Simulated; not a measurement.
# K3TeH: a trial structure relaxed

Aim: relax a trial structure of K3TeH and see where it ends.

Computed with an electronic-structure code (DFT PBE, scalar-relativistic, plane waves, PAW, unless a step's input says otherwise).

**1. The starting structure**

The structure is trigonal, space group R-3m (No. 166). The conventional cell has a = 6.739 Å, b = 6.739 Å, c = 13.459 Å, α = 90.00°, β = 90.00°, γ = 120.00°. K (site symmetry 2/m) has 2 H at 2.97 Å and 2 Te at 3.37 Å and 4 K at 3.37 Å as nearest neighbours. Around Te (site symmetry -3m) lie 6 K at 3.37 Å. Around H (site symmetry -3m) lie 6 K at 2.97 Å.

As a file:

```xyz
5
Lattice="3.3697 1.9455 4.4864 -3.3697 1.9455 4.4864 0.0000 -3.8910 4.4864" Properties=species:S:1:pos:R:3 pbc="T T T"
K     0.0000    1.9455    4.4864
K    -1.6848   -0.9727    4.4864
K     1.6848   -0.9727    4.4864
Te    0.0000    0.0000    0.0000
H     0.0000    0.0000    6.7296
```

A structure generator made this guess: random cell by space group and Wyckoff sites (R-3m, No. 166). Its size is a rough estimate.

**2. A first look at the guess**

Contents of input.yaml:

```yaml
crystal:
  lattice:
    - [3.36969365, 1.94549354, 4.48641505]
    - [-3.36969365, 1.94549354, 4.48641505]
    - [0.0, -3.89098708, 4.48641505]
  atoms:
    - { symbol: K, position: [0.5, 0.5, 0.0] }
    - { symbol: K, position: [0.0, 0.5, 0.5] }
    - { symbol: K, position: [0.5, 0.0, 0.5] }
    - { symbol: Te, position: [0.0, 0.0, 0.0] }
    - { symbol: H, position: [0.5, 0.5, 0.5] }
basis:
  ecutwfc: 420
kpoints:
  mp_grid: { grid: [3, 3, 3] }
hamiltonian:
  xc: pbe
scf:
  occupations: { method: gaussian, width: 0.1 }
  lower_state_search: "off"
output:
  forces: true
  stress: true
  eigenvalues: true
```

Run with:

```bash
> dft run input.yaml --threads 1 --pin off --max-ram 2560MiB --backend cpu --events-out ev --progress --plain --runs-dir out
```

The log of the run (excerpt; [...] marks lines left out):

```text
Warning: RAYON_NUM_THREADS=1 ignored (pool sized by the plan → 1); use --threads N
[...]
Pseudopotentials: kind: paw
Pseudopotential: K, paw, valence charge 9, recommended cutoff 420 eV (normal), K.paw
Pseudopotential: Te, paw, valence charge 16, recommended cutoff 420 eV (normal), Te.paw
Pseudopotential: H, paw, valence charge 1, recommended cutoff 420 eV (normal), H.paw
Functional definition: PBE
[...]
Crystal: 5 atoms, lattice volume = 176.470 Å³
Basis set: ecut = 420 eV, 3441 PW (Γ), exchange–correlation on 80×80×80 points (8 copies of the dense FFT grid, shifted against one another)
Bands: 27, of which v1, the nominal top of the filled ones, is band 22 counted from 1 (21 counted from 0)
Symmetry: 12 space group operations
Space group: R-3m (ITA 166), of the structure as read, at distance tolerance 5.6e-5 Å
k-points: 6 of 27
[...]
SCF iter   1: F=—  HF=-11611.163771 eV  |F-HF|=—  |Δ(HF+E_count)|=         —  Δρ=1.19e-3  dr2=8.31e-3  ethr=1.77e-3  ⟨swp⟩=8.0  Hψ=866  notcnv=0
[...]
SCF iter   6: F=-11611.160889 eV  HF=-11611.160889 eV  |F-HF|=4.38e-8  |Δ(HF+E_count)|=   5.93e-7  Δρ=3.16e-6  dr2=3.36e-8  ethr=2.27e-10  ⟨swp⟩=8.5  Hψ=803  notcnv=0
[...]
SCF converged after 6 iterations
Free energy (F): -11611.160889 eV
[...]
E sigma→0 (E₀):  -11611.160889 eV
Fermi energy:    4.171192 eV
[...]
--- Forces (eV/Å), atoms counted from 1 ---
  atom   1  K     -0.00000000    -0.00000000     0.00000000
  atom   2  K      0.00000000    -0.00000000     0.00000000
  atom   3  K     -0.00000000    -0.00000000     0.00000000
  atom   4  Te     0.00000000     0.00000000    -0.00000000
  atom   5  H      0.00000000     0.00000000     0.00000000
[...]
--- Stress (GPa, compression-positive) ---
        3.791373      -0.000000       0.000000
        0.000000       3.791373       0.000000
        0.000000       0.000000      -4.387447
  P = ⅓ Tr σ = 1.0651 GPa (10.651 kbar)
--- Band table (eV; the first three rows and the last of 6) ---
  k-point 0: bands = ["-31.4572", "-31.4496", "-31.4496", "-31.4437", "-31.4437", "-27.5869", "-27.4719", "-27.4719", "-11.7367", "-11.2406", "-11.2406", "-10.9826", "-10.9133", "-10.9133", "-10.7449", "-10.7449", "-10.6971", "-5.8152", "1.5570", "2.8675", "2.8675", "3.1495", "5.1929", [...]
[...]
```

It took 2.1 s on 1 thread of Arm Neoverse V1, shared host; peak memory 0.35 GiB.

Read-out: pressure 1.1 GPa, largest force 0.00 eV/Å, gap on this mesh 2.04 eV. A guess like this is first relaxed loosely on the coarse mesh.

**3. Rough relaxation on the coarse mesh**

input.yaml, as its differences from that of step 2:

```diff
@@ -24 +24,6 @@
   eigenvalues: true
+relax:
+  adjacent_minimum: "off"
+  f_tol: 0.04
+  max_steps: 70
+  cell: { stress_tol: 0.4 }
```

Run with:

```bash
> dft run input.yaml --threads 1 --pin off --max-ram 2560MiB --backend cpu --events-out ev --progress --plain --runs-dir out
```

The log of the run:

```text
Warning: RAYON_NUM_THREADS=1 ignored (pool sized by the plan → 1); use --threads N
Engine: dft, aarch64-unknown-linux-gnu
[... 5 set-up lines as earlier in the session ...]
  parameter kappa = 0.804
  parameter beta = 0.06672455060314922
  exchange = pbe_x(kappa = kappa, mu = beta*pi^2/3)
  correlation = pbe_c(beta = beta)
Crystal: 5 atoms, lattice volume = 176.470 Å³
Basis set: ecut = 420 eV, 3441 PW (Γ), exchange–correlation on 80×80×80 points (8 copies of the dense FFT grid, shifted against one another)
Bands: 27, of which v1, the nominal top of the filled ones, is band 22 counted from 1 (21 counted from 0)
[... 2 set-up lines as earlier in the session ...]
k-points: 6 of 27
Non-local potential: K, projectors of the file, l = 0: 3, l = 1: 2, l = 2: 2
Non-local potential: Te, projectors of the file, l = 0: 2, l = 1: 2, l = 2: 2, l = 3: 2
Non-local potential: H, projectors of the file, l = 0: 2, l = 1: 1
PAW form: soft (Blöchl's): semilocal exchange-correlation on the pseudo side does not see the compensation charge
PAW one-centre angular grid: K, 110 points (default); XC on 64 Gauss nodes
PAW one-centre angular grid: Te, 590 points (default); XC on 64 Gauss nodes
PAW one-centre angular grid: H, 110 points (default); XC on 64 Gauss nodes
Initial density: superposition of atomic densities (neutral atoms: chi_scale 0, normalization atom), corrected by the library's trained network
Initial wavefunctions: pseudopotential atomic-orbital guess
Functional: x = pbe(κ = 0.804, μ = 0.2195149727645171), c = pbe(β = 0.06672455060314922)
SCF iter   1: F=—  HF=-11611.163771 eV  |F-HF|=—  |Δ(HF+E_count)|=         —  Δρ=1.19e-3  dr2=8.31e-3  ethr=1.77e-3  ⟨swp⟩=8.0  Hψ=866  notcnv=0
preconditioner: auto → Resta (q_TF=auto, 2.164 Å⁻¹)  ε∞=2.1  [insulator: Δε(μ)=2.135 eV  Ē_g=13.864 eV  σ=0.100 eV  W_gap=1.00  n_scr=26 (ndim 8)  ℏωp=14.8 eV  f_vac=0.145  D(μ)=0.00/eV (n_scr^D=0)  ε∞_Penn≈2.1]
SCF iter   2: F=—  HF=-11611.160798 eV  |F-HF|=—  |Δ(HF+E_count)|=   2.97e-3  Δρ=5.26e-4  dr2=1.40e-3  ethr=1.89e-5  ⟨swp⟩=2.2  Hψ=260  notcnv=0
SCF iter   3: F=—  HF=-11611.160771 eV  |F-HF|=—  |Δ(HF+E_count)|=   2.69e-5  Δρ=2.14e-4  dr2=2.23e-4  ethr=3.17e-6  ⟨swp⟩=2.5  Hψ=271  notcnv=0
SCF iter   4: F=—  HF=-11611.160846 eV  |F-HF|=—  |Δ(HF+E_count)|=   7.56e-5  Δρ=7.08e-5  dr2=1.95e-5  ethr=5.08e-7  ⟨swp⟩=2.0  Hψ=186  notcnv=0
SCF iter   5: F=—  HF=-11611.160888 eV  |F-HF|=—  |Δ(HF+E_count)|=   4.19e-5  Δρ=1.77e-5  dr2=7.89e-7  ethr=4.43e-8  ⟨swp⟩=2.0  Hψ=240  notcnv=0
SCF iter   6: F=-11611.160889 eV  HF=-11611.160889 eV  |F-HF|=4.39e-8  |Δ(HF+E_count)|=   5.94e-7  Δρ=3.17e-6  dr2=3.38e-8  ethr=2.27e-10  ⟨swp⟩=11.8  Hψ=900  notcnv=0
SCF 1 converged in 6 iterations: F = -11611.160889 eV  dr2 = 3.38e-8
relax step   1: F+E_penalty+E_count = -11611.16088892 eV  Δ(F+E_penalty+E_count) = +0.000e0 eV  max|allowed force component| = 2.038e-29 eV/Å  Δτ_max = 0.0000 Å  P = +1.065 GPa  Ω = 176.470 Å³  (6 SCF iters, dr2 threshold 1.00e-7 eV, accepted)
Crystal: 5 atoms, lattice volume = 176.799 Å³
Basis set: ecut = 420 eV, 3429 PW (Γ), exchange–correlation on 80×80×80 points (8 copies of the dense FFT grid, shifted against one another)
Initial density: handed on by an earlier stage of this run
Initial wavefunctions: those handed on with the density
iter 1 solved again at ethr=2.42e-5 eV; its pass at ethr=3.10e-3 eV (dr2=1.06e-2 eV) is discarded
SCF iter   1: F=—  HF=-11611.576252 eV  |F-HF|=—  |Δ(HF+E_count)|=         —  Δρ=1.72e-3  dr2=1.09e-2  ethr=2.42e-5  ⟨swp⟩=2.2  Hψ=1042  notcnv=0
preconditioner: auto → Resta (q_TF=auto, 2.164 Å⁻¹)  ε∞=2.1  [insulator: Δε(μ)=2.049 eV  Ē_g=13.847 eV  σ=0.100 eV  W_gap=1.00  n_scr=26 (ndim 8)  ℏωp=14.8 eV  f_vac=0.110  D(μ)=0.00/eV (n_scr^D=0)  ε∞_Penn≈2.1]
SCF iter   2: F=—  HF=-11611.574836 eV  |F-HF|=—  |Δ(HF+E_count)|=   1.42e-3  Δρ=8.57e-4  dr2=2.30e-3  ethr=2.42e-5  ⟨swp⟩=2.0  Hψ=191  notcnv=0
SCF iter   3: F=—  HF=-11611.575073 eV  |F-HF|=—  |Δ(HF+E_count)|=   2.38e-4  Δρ=2.53e-4  dr2=2.35e-4  ethr=5.23e-6  ⟨swp⟩=2.0  Hψ=187  notcnv=0
SCF iter   4: F=—  HF=-11611.575203 eV  |F-HF|=—  |Δ(HF+E_count)|=   1.30e-4  Δρ=6.32e-5  dr2=1.08e-5  ethr=5.35e-7  ⟨swp⟩=2.8  Hψ=294  notcnv=0
SCF iter   5: F=—  HF=-11611.575214 eV  |F-HF|=—  |Δ(HF+E_count)|=   1.13e-5  Δρ=1.79e-5  dr2=8.75e-7  ethr=2.44e-8  ⟨swp⟩=2.8  Hψ=261  notcnv=0
SCF iter   6: F=-11611.575216 eV  HF=-11611.575216 eV  |F-HF|=2.57e-8  |Δ(HF+E_count)|=   1.41e-6  Δρ=2.94e-6  dr2=1.98e-8  ethr=1.14e-9  ⟨swp⟩=8.2  Hψ=781  notcnv=0
SCF 2 converged in 6 iterations: F = -11611.575216 eV  dr2 = 1.98e-8
relax step   2: F+E_penalty+E_count = -11611.57521579 eV  Δ(F+E_penalty+E_count) = -4.143e-1 eV  max|allowed force component| = 1.077e-28 eV/Å  Δτ_max = 0.0000 Å  P = +0.244 GPa  Ω = 176.799 Å³  energy of the carried Pulay correction = -4.090e-5 eV  (6 SCF iters, dr2 threshold 5.00e-7 eV, accepted)
Crystal: 5 atoms, lattice volume = 173.565 Å³
Basis set: ecut = 420 eV, 3415 PW (Γ), exchange–correlation on 80×80×80 points (8 copies of the dense FFT grid, shifted against one another)
iter 1 solved again at ethr=3.26e-5 eV; its pass at ethr=3.10e-3 eV (dr2=1.44e-2 eV) is discarded
SCF iter   1: F=—  HF=-11611.897183 eV  |F-HF|=—  |Δ(HF+E_count)|=         —  Δρ=1.94e-3  dr2=1.43e-2  ethr=3.26e-5  ⟨swp⟩=2.0  Hψ=998  notcnv=0
preconditioner: auto → Resta (q_TF=auto, 2.170 Å⁻¹)  ε∞=2.2  [insulator: Δε(μ)=2.143 eV  Ē_g=13.860 eV  σ=0.100 eV  W_gap=1.00  n_scr=26 (ndim 8)  ℏωp=14.9 eV  f_vac=0.058  D(μ)=0.00/eV (n_scr^D=0)  ε∞_Penn≈2.2]
SCF iter   2: F=—  HF=-11611.894214 eV  |F-HF|=—  |Δ(HF+E_count)|=   2.97e-3  Δρ=8.11e-4  dr2=1.99e-3  ethr=3.24e-5  ⟨swp⟩=2.0  Hψ=192  notcnv=0
SCF iter   3: F=—  HF=-11611.894288 eV  |F-HF|=—  |Δ(HF+E_count)|=   7.37e-5  Δρ=2.92e-4  dr2=2.60e-4  ethr=4.53e-6  ⟨swp⟩=2.0  Hψ=185  notcnv=0
SCF iter   4: F=—  HF=-11611.894442 eV  |F-HF|=—  |Δ(HF+E_count)|=   1.55e-4  Δρ=6.49e-5  dr2=1.33e-5  ethr=5.90e-7  ⟨swp⟩=2.0  Hψ=192  notcnv=0
SCF iter   5: F=—  HF=-11611.894454 eV  |F-HF|=—  |Δ(HF+E_count)|=   1.15e-5  Δρ=1.85e-5  dr2=7.47e-7  ethr=3.03e-8  ⟨swp⟩=2.7  Hψ=286  notcnv=0
SCF iter   6: F=-11611.894455 eV  HF=-11611.894455 eV  |F-HF|=9.17e-9  |Δ(HF+E_count)|=   9.49e-7  Δρ=3.38e-6  dr2=1.77e-8  ethr=1.14e-9  ⟨swp⟩=8.2  Hψ=795  notcnv=0
SCF 3 converged in 6 iterations: F = -11611.894455 eV  dr2 = 1.77e-8
relax step   3: F+E_penalty+E_count = -11611.89445483 eV  Δ(F+E_penalty+E_count) = -3.192e-1 eV  max|allowed force component| = 1.262e-28 eV/Å  Δτ_max = 0.0000 Å  P = -0.098 GPa  Ω = 173.565 Å³  energy of the carried Pulay correction = +2.517e-4 eV  (6 SCF iters, dr2 threshold 5.00e-7 eV, accepted)
[... 11 lines left out ...]
relax step   4: F+E_penalty+E_count = -11612.16684413 eV  Δ(F+E_penalty+E_count) = -2.724e-1 eV  max|allowed force component| = 2.693e-29 eV/Å  Δτ_max = 0.0000 Å  P = -0.205 GPa  Ω = 168.748 Å³  energy of the carried Pulay correction = +7.034e-4 eV  (6 SCF iters, dr2 threshold 5.00e-7 eV, accepted)
[... 11 lines left out ...]
relax step   5: F+E_penalty+E_count = -11612.39211012 eV  Δ(F+E_penalty+E_count) = -2.253e-1 eV  max|allowed force component| = 1.175e-29 eV/Å  Δτ_max = 0.0000 Å  P = -0.009 GPa  Ω = 161.864 Å³  energy of the carried Pulay correction = +1.376e-3 eV  (6 SCF iters, dr2 threshold 5.00e-7 eV, accepted)
[... 11 lines left out ...]
relax step   6: F+E_penalty+E_count = -11612.59264964 eV  Δ(F+E_penalty+E_count) = -2.005e-1 eV  max|allowed force component| = 1.730e-29 eV/Å  Δτ_max = 0.0000 Å  P = -0.288 GPa  Ω = 161.082 Å³  energy of the carried Pulay correction = +1.445e-3 eV  (6 SCF iters, dr2 threshold 5.00e-7 eV, accepted)
[... 11 lines left out ...]
relax step   7: F+E_penalty+E_count = -11612.67055546 eV  Δ(F+E_penalty+E_count) = -7.791e-2 eV  max|allowed force component| = 2.272e-29 eV/Å  Δτ_max = 0.0000 Å  P = +0.221 GPa  Ω = 154.362 Å³  energy of the carried Pulay correction = +2.132e-3 eV  (6 SCF iters, dr2 threshold 5.00e-7 eV, accepted)
[... 10 lines left out ...]
relax step   8: F+E_penalty+E_count = -11612.67695668 eV  Δ(F+E_penalty+E_count) = -6.401e-3 eV  max|allowed force component| = 1.713e-29 eV/Å  Δτ_max = 0.0000 Å  P = +0.036 GPa  Ω = 155.835 Å³  energy of the carried Pulay correction = +1.974e-3 eV  (5 SCF iters, dr2 threshold 4.64e-7 eV, accepted)
Basis set: ecut = 420 eV, 2993 PW (Γ), exchange–correlation on 72×72×72 points (8 copies of the dense FFT grid, shifted against one another)
Initial wavefunctions: pseudopotential atomic-orbital guess (no wavefunctions were taken with the density)
iter 1 solved again at ethr=4.72e-7 eV; its pass at ethr=3.10e-3 eV (dr2=2.08e-4 eV) is discarded
SCF iter   1: F=—  HF=-11612.679978 eV  |F-HF|=—  |Δ(HF+E_count)|=         —  Δρ=3.47e-4  dr2=1.42e-5  ethr=4.72e-7  ⟨swp⟩=3.3  Hψ=1186  notcnv=0
preconditioner: auto → Resta (q_TF=auto, 2.210 Å⁻¹)  ε∞=2.3  [insulator: Δε(μ)=3.053 eV  Ē_g=14.026 eV  σ=0.100 eV  W_gap=1.00  n_scr=26 (ndim 8)  ℏωp=15.7 eV  f_vac=0.000  D(μ)=0.00/eV (n_scr^D=0)  ε∞_Penn≈2.3]
SCF iter   2: F=—  HF=-11612.681959 eV  |F-HF|=—  |Δ(HF+E_count)|=   1.98e-3  Δρ=1.78e-4  dr2=3.53e-6  ethr=3.24e-8  ⟨swp⟩=2.2  Hψ=245  notcnv=0
SCF iter   3: F=—  HF=-11612.682684 eV  |F-HF|=—  |Δ(HF+E_count)|=   7.25e-4  Δρ=1.95e-5  dr2=1.27e-7  ethr=8.02e-9  ⟨swp⟩=2.0  Hψ=246  notcnv=0
SCF iter   4: F=—  HF=-11612.682690 eV  |F-HF|=—  |Δ(HF+E_count)|=   5.87e-6  Δρ=2.83e-6  dr2=5.42e-9  ethr=2.90e-10  ⟨swp⟩=2.0  Hψ=294  notcnv=0
SCF iter   5: F=-11612.682690 eV  HF=-11612.682690 eV  |F-HF|=2.48e-9  |Δ(HF+E_count)|=   2.49e-8  Δρ=5.12e-7  dr2=3.41e-10  ethr=7.27e-12  ⟨swp⟩=6.8  Hψ=683  notcnv=0
SCF 9 converged in 5 iterations: F = -11612.682690 eV  dr2 = 3.41e-10
relax step   9: F+E_penalty+E_count = -11612.68269015 eV  Δ(F+E_penalty+E_count) = -5.733e-3 eV  max|allowed force component| = 4.207e-29 eV/Å  Δτ_max = 0.0000 Å  P = +0.091 GPa  Ω = 155.835 Å³  stress off target by 1.15e-1 GPa  SCF on the basis re-selected at this cell (its energy is not comparable with the rows above)  (5 SCF iters)
basis re-selected at this cell: Δ(F+E_penalty+E_count) = -5.733e-3 eV, ΔP = +0.055 GPa vs the last step (what re-selecting the basis moved, of the pressure what is left beyond the Pulay correction that the steps carried, after the strain that the cell walked since its last selection, with what the two solves' SCF thresholds leave and, on support functions, any second-order correction that the steps lacked; it is no measure of the basis error at this ecutwfc). The dense FFT grid was sized anew with the basis: this SCF ran on 36×36×36 points, the steps before it on 40×40×40, so part of this shift can come from that change (see relax.cell in the input reference). This SCF's stress stands 1.15e-1 GPa from its target on what of the cell is left free (relax.cell.stress_tol is 4.00e-1 GPa) and its largest allowed force component is 4.21e-29 eV/Å (relax.f_tol is 4.00e-2 eV/Å): within both
SCF converged after 5 iterations
Free energy (F): -11612.682690 eV
Harris-Foulkes:  -11612.682690 eV  (|F-HF|=2.48e-9)
Internal energy: -11612.682690 eV  (E = F + TS)
E sigma→0 (E₀):  -11612.682690 eV
Fermi energy:    5.253905 eV
--- Per-component energies (eV) ---
  E_band       = -622.969989
  E_kinetic    = 956.435982
  E_local      = -3288.350356  (includes V_loc(G=0)·N_el)
  E_nonlocal   = -270.383697
  E_hartree    = 1529.580051
  E_xc         = -539.419098
  E_vxc        = -611.290399  (∫ρ·V_xc dr)
  E_paw        = -7009.078798  (= ΣΔE_a)
  E_vpaw       = -468.540314  (= ΣTr[D̂ρ^β])
  E_aug_tail   = -0.001355  (compensation charges beyond the density's cutoff)
  E_ewald      = -2991.465418
  E_smearing   = -0.000000  (= −TS)
  E_closure    = -0.000000  (closes the sum)
  Σ components = -11612.682690   (vs F -11612.682690, Δ=0.00e0)
--- Forces (eV/Å), atoms counted from 1 ---
  atom   1  K      0.00000000     0.00000000     0.00000000
  atom   2  K     -0.00000000    -0.00000000     0.00000000
  atom   3  K     -0.00000000     0.00000000    -0.00000000
  atom   4  Te    -0.00000000     0.00000000     0.00000000
  atom   5  H     -0.00000000     0.00000000     0.00000000
  max |Σ_I F_I| component: 4.30e-29 eV/Å
--- Stress (GPa, compression-positive) ---
        0.114967      -0.000000      -0.000000
       -0.000000       0.114967       0.000000
       -0.000000       0.000000       0.042453
  P = ⅓ Tr σ = 0.0908 GPa (0.908 kbar)
--- Band table (eV; the first three rows and the last of 6) ---
  k-point 0: bands = ["-30.7263", "-30.7260", "-30.7260", "-30.7250", "-30.7250", "-26.1580", "-26.0985", "-26.0985", "-9.8057", "-9.8004", "-9.8004", "-9.6014", "-9.6014", "-9.5978", "-9.4803", "-9.4790", "-9.4790", "-5.0043", "1.7289", "3.7253", "3.7253", "3.7262", "6.7786", "7.1466", "7.1466", "8.5026", "8.5069"]
  k-point 1: bands = ["-30.7263", "-30.7260", "-30.7260", "-30.7250", "-30.7250", "-26.1453", "-26.1109", "-26.0984", "-9.7605", "-9.7563", "-9.7433", "-9.6209", "-9.6191", "-9.6065", "-9.5777", "-9.5043", "-9.5034", "-4.9192", "1.8585", "3.1040", "3.6428", "3.6431", "6.9727", "7.7280", "8.7375", "8.7409", "8.8408"]
  k-point 2: bands = ["-30.7263", "-30.7260", "-30.7260", "-30.7250", "-30.7249", "-26.1349", "-26.1129", "-26.1064", "-9.8044", "-9.7322", "-9.7099", "-9.6672", "-9.6234", "-9.6202", "-9.5490", "-9.5348", "-9.4808", "-4.8761", "2.1770", "3.0448", "3.1222", "3.5863", "7.6759", "8.4992", "8.7664", "8.8462", "8.9415"]
  k-point 5: bands = ["-30.7263", "-30.7260", "-30.7260", "-30.7249", "-30.7249", "-26.1277", "-26.1132", "-26.1127", "-9.8823", "-9.7512", "-9.7467", "-9.7445", "-9.5594", "-9.5581", "-9.5224", "-9.4862", "-9.4854", "-4.8708", "2.5124", "3.1575", "3.2396", "3.2423", "7.3588", "7.3658", "7.6861", "9.1437", "9.6876"]
--- Relaxed structure (8 steps of the walk, 8 accepted, 1 SCFs on fresh bases) ---
  F+E_penalty+E_count = -11612.68269015 eV   max|allowed force component| = 4.207e-29 eV/Å   (the final SCF, on the basis selected at the relaxed cell)
  cell:  # Å, volume = 155.8354 Å³
    - [3.8009108177527406, 2.1944568837953056, 3.113866588802572]
    - [-3.8009108177527406, 2.1944568837953056, 3.113866588802572]
    - [1.3380539239905197e-33, -4.388913767590611, 3.113866588802572]
  atoms:
    - { symbol: K, position: [0.5, 0.5, 0.0] }
    - { symbol: K, position: [0.0, 0.5, 0.49999999999999994] }
    - { symbol: K, position: [0.5, 0.0, 0.49999999999999994] }
    - { symbol: Te, position: [-4.194680042920226e-35, -9.321134034674606e-36, 4.0491208331010214e-35] }
    - { symbol: H, position: [0.5, 0.5, 0.49999999999999994] }
```

Wall time 20 s (1 thread of Arm Neoverse V1, shared host); peak memory 0.37 GiB.

The steps of the relaxation:

| step | energy from step 1 (eV/cell) | largest force component (eV/Å) | pressure (GPa) | volume (Å³) |
| --- | --- | --- | --- | --- |
| 1 | 0.0000 | 0.0000 | 1.07 | 176.47 |
| 2 | -0.4143 | 0.0000 | 0.24 | 176.80 |
| 3 | -0.7336 | 0.0000 | -0.10 | 173.57 |
| 4 | -1.0060 | 0.0000 | -0.20 | 168.75 |
| 5 | -1.2312 | 0.0000 | -0.01 | 161.86 |
| 6 | -1.4318 | 0.0000 | -0.29 | 161.08 |
| 7 | -1.5097 | 0.0000 | 0.22 | 154.36 |
| 8 | -1.5161 | 0.0000 | 0.04 | 155.84 |
| 9 | -1.5218 | 0.0000 | 0.09 | 155.84 |

Step 1 is the start. Step 9 repeats the geometry before it on a plane-wave basis chosen anew for that cell, so its energy need not be comparable with the rows above.

Lengths and angles in the start's conventional setting:

|  | before | after | change |
| --- | --- | --- | --- |
| a (Å) | 6.739 | 7.602 | +12.8 % |
| b (Å) | 6.739 | 7.602 | +12.8 % |
| c (Å) | 13.459 | 9.342 | -30.6 % |
| volume (Å³/atom) | 35.29 | 31.17 | -11.7 % |
| shortest distance (Å) | 2.969 | 2.691 | -9.4 % |
| space group (0.01 Å) | R-3m | R-3m | same |

Forces and stress were held to the start's 12 operations: a distortion of lower symmetry was not tested.

(Part 1 of 2 ends here.)
